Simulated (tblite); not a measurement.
# CH5ClGa− (SMILES [CH3][GaH2-][Cl]) at 3 levels

Aim: a comparison of 3 runs (GFN2-xTB, GFN1-xTB, IPEA1-xTB) of CH5ClGa−. The job is set up through a Python script.

The calculation is run with tblite 0.8.0.

4 further runs of the same task are left out: 1 that didn't finish, 3 set aside as unsound or not needed.

**1. The system as given**

CH5ClGa− has 8 atoms, charge -1, and is taken as a singlet. As SMILES, `[CH3][GaH2-][Cl]`. One bond was lengthened or shortened from a relaxed shape.

Bond lengths: C1–Ga2 2.031 Å, Ga2–Cl3 2.138 Å, C1–H4 1.099 Å, C1–H5 1.099 Å, C1–H6 1.262 Å, Ga2–H7 1.568 Å, Ga2–H8 1.568 Å. Some angles: C1–Ga2–Cl3 108.5°, C1–Ga2–H7 113.7°, C1–Ga2–H8 113.8°, Cl3–Ga2–H7 106.1°, Cl3–Ga2–H8 106.4°, Ga2–C1–H4 112.1°, Ga2–C1–H5 111.9°, Ga2–C1–H6 113.8°, H7–Ga2–H8 107.8°, H4–C1–H5 105.9°.

**2. Energy and forces at GFN2-xTB (run 1)**

Input file calc.py:

```python
# GFN2-xTB energy and gradient
import json
import numpy as np
from tblite.interface import Calculator

symbols = ["C", "Ga", "Cl", "H", "H", "H", "H", "H"]
numbers = np.array([6, 31, 17, 1, 1, 1, 1, 1])
positions = np.array([  # bohr
    [-1.053220, 1.641161, -0.155300],
    [1.077749, -1.510600, 0.357270],
    [2.949503, -1.223588, 3.926755],
    [0.087721, 3.374871, -0.090614],
    [-2.494835, 1.851790, 1.324734],
    [-2.220995, 1.687299, -2.234148],
    [3.216144, -1.843286, -1.666268],
    [-0.495618, -4.019778, 0.436034],
])

calculator = Calculator("GFN2-xTB", numbers, positions, charge=-1, uhf=0)
calculator.set("verbosity", 0)
calculator.set("accuracy", 0.1)
result = calculator.singlepoint()

print(f"Energy: {result.get('energy'):.8f} Eh")
eps = np.atleast_2d(result.get("orbital-energies")) * 27.211386
occ = np.atleast_2d(result.get("orbital-occupations"))
filled = occ.sum(axis=0) if eps.shape[0] == 1 else occ[0]
homo = np.nonzero(filled > 0.5)[0].max()
print("  MO   occupation   energy/eV")
for i in range(max(0, homo - 4), min(eps.shape[1], homo + 5)):
    print(f"{i + 1:4d} {filled[i]:10.4f} {eps[0, i]:12.4f}")
mu = result.get("dipole") * 2.541746
print(f"Dipole moment: {np.linalg.norm(mu):.4f} D, components " + " ".join(f"{c:.4f}" for c in mu))
q = result.get("charges")
g = result.get("gradient")
print("atom     charge      dE/dx        dE/dy        dE/dz   (Eh/bohr)")
for i, s in enumerate(symbols):
    print(f"{s:<2}{i + 1:<3} {q[i]:9.4f} {g[i, 0]:12.7f} {g[i, 1]:12.7f} {g[i, 2]:12.7f}")
print(f"gradient norm {np.linalg.norm(g):.6f} Eh/bohr")
out = {k: np.asarray(result.get(k)).tolist() for k in ("energy", "gradient", "charges", "dipole", "orbital-energies", "orbital-occupations")}
out.update(symbols=symbols, positions=(positions * 0.529177210903).tolist())
json.dump(out, open("results.json", "w"))
```

Command:

```
$ python calc.py
```

The program printed:

```text
Energy: -10.72322490 Eh
  MO   occupation   energy/eV
   6     2.0000      -7.1600
   7     2.0000      -7.1200
   8     2.0000      -6.9985
   9     2.0000      -6.4227
  10     2.0000      -6.1827
  11     0.0000       2.1626
  12     0.0000       2.6637
  13     0.0000       3.5483
  14     0.0000       3.7315
Dipole moment: 7.0539 D, components -4.4563 4.2445 -3.4472
atom     charge      dE/dx        dE/dy        dE/dz   (Eh/bohr)
C 1     -0.0742    0.0223783    0.0003065    0.0406198
Ga2     -0.3355    0.0008294   -0.0001048    0.0020867
Cl3     -0.2739    0.0003461   -0.0003962   -0.0001028
H 4      0.0008    0.0020934    0.0005214    0.0033293
H 5      0.0005    0.0013993   -0.0000105    0.0037232
H 6     -0.0502   -0.0268834   -0.0004426   -0.0494516
H 7     -0.1342   -0.0001329    0.0000874    0.0000035
H 8     -0.1334   -0.0000303    0.0000387   -0.0002081
gradient norm 0.073186 Eh/bohr
```

Wall time 0.93 s (1 thread of Intel Xeon at 2.50GHz (Skylake/Cascade Lake), shared host).

**3. Energy and gradient at GFN1-xTB (run 2)**

Input file script.py:

```python
import json
import numpy as np
from tblite.interface import Calculator

symbols = ["C", "Ga", "Cl", "H", "H", "H", "H", "H"]
numbers = np.array([6, 31, 17, 1, 1, 1, 1, 1])
positions = np.array([  # bohr
    [-1.053220, 1.641161, -0.155300],
    [1.077749, -1.510600, 0.357270],
    [2.949503, -1.223588, 3.926755],
    [0.087721, 3.374871, -0.090614],
    [-2.494835, 1.851790, 1.324734],
    [-2.220995, 1.687299, -2.234148],
    [3.216144, -1.843286, -1.666268],
    [-0.495618, -4.019778, 0.436034],
])

calculator = Calculator("GFN1-xTB", numbers, positions, charge=-1, uhf=0)
calculator.set("verbosity", 0)
calculator.set("accuracy", 0.1)
result = calculator.singlepoint()

print(f"E(total): {result.get('energy'):.8f} Eh")
eps = np.atleast_2d(result.get("orbital-energies")) * 27.211386
occ = np.atleast_2d(result.get("orbital-occupations"))
filled = occ.sum(axis=0) if eps.shape[0] == 1 else occ[0]
homo = np.nonzero(filled > 0.5)[0].max()
print(f"HOMO {eps[0, homo]:.4f} eV")
if homo + 1 < eps.shape[1]:
    print(f"LUMO {eps[0, homo + 1]:.4f} eV, gap {eps[0, homo + 1] - eps[0, homo]:.4f} eV")
mu = result.get("dipole") * 2.541746
print(f"|mu|: {np.linalg.norm(mu):.4f} D, components " + " ".join(f"{c:.4f}" for c in mu))
q = result.get("charges")
g = result.get("gradient")
print("atom     charge      dE/dx        dE/dy        dE/dz   (Eh/bohr)")
for i, s in enumerate(symbols):
    print(f"{s:<2}{i + 1:<3} {q[i]:9.4f} {g[i, 0]:12.7f} {g[i, 1]:12.7f} {g[i, 2]:12.7f}")
print(f"gradient norm {np.linalg.norm(g):.6f} Eh/bohr")
out = {k: np.asarray(result.get(k)).tolist() for k in ("energy", "gradient", "charges", "dipole", "orbital-energies", "orbital-occupations")}
out.update(symbols=symbols, positions=(positions * 0.529177210903).tolist())
json.dump(out, open("results.json", "w"))
```

Command:

```
$ python script.py
```

The program printed:

```text
E(total): -10.68767467 Eh
HOMO -6.4170 eV
LUMO 0.9858 eV, gap 7.4029 eV
|mu|: 6.7168 D, components -4.2466 4.0544 -3.2623
atom     charge      dE/dx        dE/dy        dE/dz   (Eh/bohr)
C 1     -0.1878    0.0261742   -0.0033297    0.0436137
Ga2     -0.0350    0.0105799    0.0112393    0.0307844
Cl3     -0.3846   -0.0150883   -0.0047136   -0.0316056
H 4     -0.0003    0.0033973   -0.0014568    0.0035141
H 5     -0.0005    0.0026437   -0.0020275    0.0039465
H 6     -0.0340   -0.0283966   -0.0012816   -0.0530945
H 7     -0.1793   -0.0031904   -0.0012258    0.0035326
H 8     -0.1787    0.0038802    0.0027957   -0.0006912
gradient norm 0.093596 Eh/bohr
```

It took 1.4 s on 1 thread of Intel Xeon at 2.50GHz (Skylake/Cascade Lake), shared host.

**4. Energy and forces at IPEA1-xTB (run 3)**

Input file run.py:

```python
import json
import numpy as np
from tblite.interface import Calculator

symbols = ["C", "Ga", "Cl", "H", "H", "H", "H", "H"]
numbers = np.array([6, 31, 17, 1, 1, 1, 1, 1])
positions = np.array([  # bohr
    [-1.053220, 1.641161, -0.155300],
    [1.077749, -1.510600, 0.357270],
    [2.949503, -1.223588, 3.926755],
    [0.087721, 3.374871, -0.090614],
    [-2.494835, 1.851790, 1.324734],
    [-2.220995, 1.687299, -2.234148],
    [3.216144, -1.843286, -1.666268],
    [-0.495618, -4.019778, 0.436034],
])

calculator = Calculator("IPEA1-xTB", numbers, positions, charge=-1, uhf=0)
calculator.set("verbosity", 0)
calculator.set("accuracy", 0.1)
calculator.add("spin-polarization", 1.0)
res = calculator.singlepoint()

print(f"Total energy: {res.get('energy') * 27.211386:.8f} eV")
eps = np.atleast_2d(res.get("orbital-energies")) * 27.211386
occ = np.atleast_2d(res.get("orbital-occupations"))
filled = occ.sum(axis=0) if eps.shape[0] == 1 else occ[0]
homo = np.nonzero(filled > 0.5)[0].max()
print(f"HOMO {eps[0, homo]:.4f} eV")
if homo + 1 < eps.shape[1]:
    print(f"LUMO {eps[0, homo + 1]:.4f} eV, gap {eps[0, homo + 1] - eps[0, homo]:.4f} eV")
mu = res.get("dipole") * 2.541746
print(f"|mu|: {np.linalg.norm(mu):.4f} D, components " + " ".join(f"{c:.4f}" for c in mu))
q = res.get("charges")
g = res.get("gradient")
print("atom     charge      dE/dx        dE/dy        dE/dz   (Eh/bohr)")
for i, s in enumerate(symbols):
    print(f"{s:<2}{i + 1:<3} {q[i]:9.4f} {g[i, 0]:12.7f} {g[i, 1]:12.7f} {g[i, 2]:12.7f}")
print(f"gradient norm {np.linalg.norm(g):.6f} Eh/bohr")
out = {k: np.asarray(res.get(k)).tolist() for k in ("energy", "gradient", "charges", "dipole", "orbital-energies", "orbital-occupations")}
out.update(symbols=symbols, positions=(positions * 0.529177210903).tolist())
json.dump(out, open("results.json", "w"))
```

Command:

```
$ python run.py
```

The program printed:

```text
Total energy: -310.43683291 eV
HOMO -8.1247 eV
LUMO -1.9285 eV, gap 6.1962 eV
|mu|: 6.9958 D, components -4.4329 3.8352 -3.8185
atom     charge      dE/dx        dE/dy        dE/dz   (Eh/bohr)
C 1     -0.1153    0.0339566   -0.0011473    0.0600001
Ga2     -0.1689    0.0066375    0.0233229    0.0365512
Cl3     -0.3684   -0.0111963   -0.0041492   -0.0242500
H 4     -0.0090    0.0048519   -0.0046972    0.0050258
H 5     -0.0093    0.0056698   -0.0044133    0.0046351
H 6     -0.0349   -0.0399579   -0.0016454   -0.0745294
H 7     -0.1475    0.0013907   -0.0027575   -0.0043634
H 8     -0.1467   -0.0013525   -0.0045132   -0.0030693
gradient norm 0.121520 Eh/bohr
```

Wall time 0.53 s (1 thread of Intel Xeon at 2.50GHz (Skylake/Cascade Lake), shared host).

**5. The series**

```tsv
run	level	spin polarization	energy (Eh)	HOMO energy (eV)	LUMO energy (eV)	HOMO–LUMO gap (eV)	wall time
1	GFN2-xTB	–	-10.723225	-6.18	2.16	8.35	0.93 s
2	GFN1-xTB	–	-10.687675	-6.42	0.99	7.40	1.4 s
3	IPEA1-xTB	1	-11.408343	-8.12	-1.93	6.20	0.53 s
```

**6. Summary of results**

| quantity | value |
| --- | --- |
| run 3: total energy | -11.40834 Eh |
| run 3: HOMO energy | -8.12 eV |
| run 3: LUMO energy | -1.93 eV |
| run 3: HOMO–LUMO gap | 6.20 eV |
| run 3: largest force on an atom | 4.349 eV/Å |

The HOMO–LUMO gap runs from 6.20 eV (IPEA1-xTB) to 8.35 eV (GFN2-xTB). Force-field and semi-empirical energies have zeros of their own, so their totals don't compare. All runs together took 2.9 s, the longest 1.4 s.
